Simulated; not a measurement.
# Al4C: the cost of one run

Program: an electronic-structure code. Level of theory: DFT PBEsol, scalar-relativistic, plane waves, PAW. These are calculated values, not measurements.

1 further run of the same task is left out (set aside as unsound or not needed).

**1. The system as given**

Symmetry: Pmm2, No. 25, orthorhombic system. Conventional cell: a = 2.839 Å, b = 4.015 Å, c = 19.716 Å, α = 90.00°, β = 90.00°, γ = 90.00°. Around Al (site symmetry mm2) lie 7 Al at 2.84 to 2.88 Å. Al (site symmetry mm2) is surrounded by 11 Al at 2.80 to 2.86 Å. Around Al (site symmetry mm2) lie 11 Al at 2.80 to 2.88 Å. Al (site symmetry mm2) has 2 C at 1.90 Å as nearest neighbours. Around C (site symmetry mm2) lie 2 Al at 1.90 Å.

Structure file:

```
CELL_PARAMETERS angstrom
2.83908 0.00000 0.00000
0.00000 4.01506 0.00000
0.00000 0.00000 19.71630
ATOMIC_POSITIONS crystal
Al 0.50000 0.50000 0.20288
Al 0.00000 0.00000 0.27488
Al 0.50000 0.50000 0.34897
Al 0.00000 0.00000 0.41673
C 0.50000 0.00000 0.48060
```

This is the geometry of the first run shown, built on a cell relaxed beforehand with the same method.

**2. What is varied**

Atoms count from 1 in the order of the input.

C is moved over the surface cell; relaxed at each place: the height of the adsorbate's atoms; substrate rigid; the origin of the map has the adsorbate above Al4.

- position of C5 along the first surface vector, from above Al4: 6 values from 0.000 to 0.833, periodic
- position of C5 along the second surface vector, from above Al4: 10 values from 0.0 to 0.9, periodic

Relaxed at each point: the height of the adsorbate's atoms; substrate rigid. Points are written as (first, second).

The two vectors of the plane (Å): (2.839, 0.000, 0.000); (0.000, 4.015, 0.000).

**3. Point (3/6, 0/10) of the map's two axes**

File input.yaml:

```yaml
crystal:
  lattice:
    - [2.8390753325, 0.0, 0.0]
    - [0.0, 4.0150588398, 0.0]
    - [0.0, 0.0, 19.7163007654]
  atoms:
    - { symbol: Al, position: [0.5, 0.5, 0.202877814] }
    - { symbol: Al, position: [0.0, 0.0, 0.2748759887] }
    - { symbol: Al, position: [0.5, 0.5, 0.3489712107] }
    - { symbol: Al, position: [0.0, 0.0, 0.4167262847] }
    - { symbol: C, position: [0.5, 0.0, 0.4806000482] }
basis:
  ecutwfc: 420
kpoints:
  mp_grid: { grid: [9, 7, 1] }
hamiltonian:
  xc: pbesol
  pseudopotentials: { kind: paw, paw: { folder: soft_1 } }
scf:
  occupations: { method: gaussian, width: 0.1 }
output:
  forces: true
  eigenvalues: true
relax:
  adjacent_minimum: "off"
  f_tol: 0.025
  max_steps: 16
  constraints: [{ sites: [0, 1, 2, 3] }, { sites: [4], fix: xy }]
efield:
  axis: 3
  dipole_correction: true
  ramp_width: 0.04
```

Command:

```
$ dft run input.yaml --threads 1 --pin off --max-ram 3072MiB --backend cpu --events-out ev --progress --plain --runs-dir out
```

Q: Estimate wall time and peak memory on 1 thread of Intel Xeon 6975P-C (Granite Rapids), shared host.

About 13 s, with a peak of 0.45 GiB.
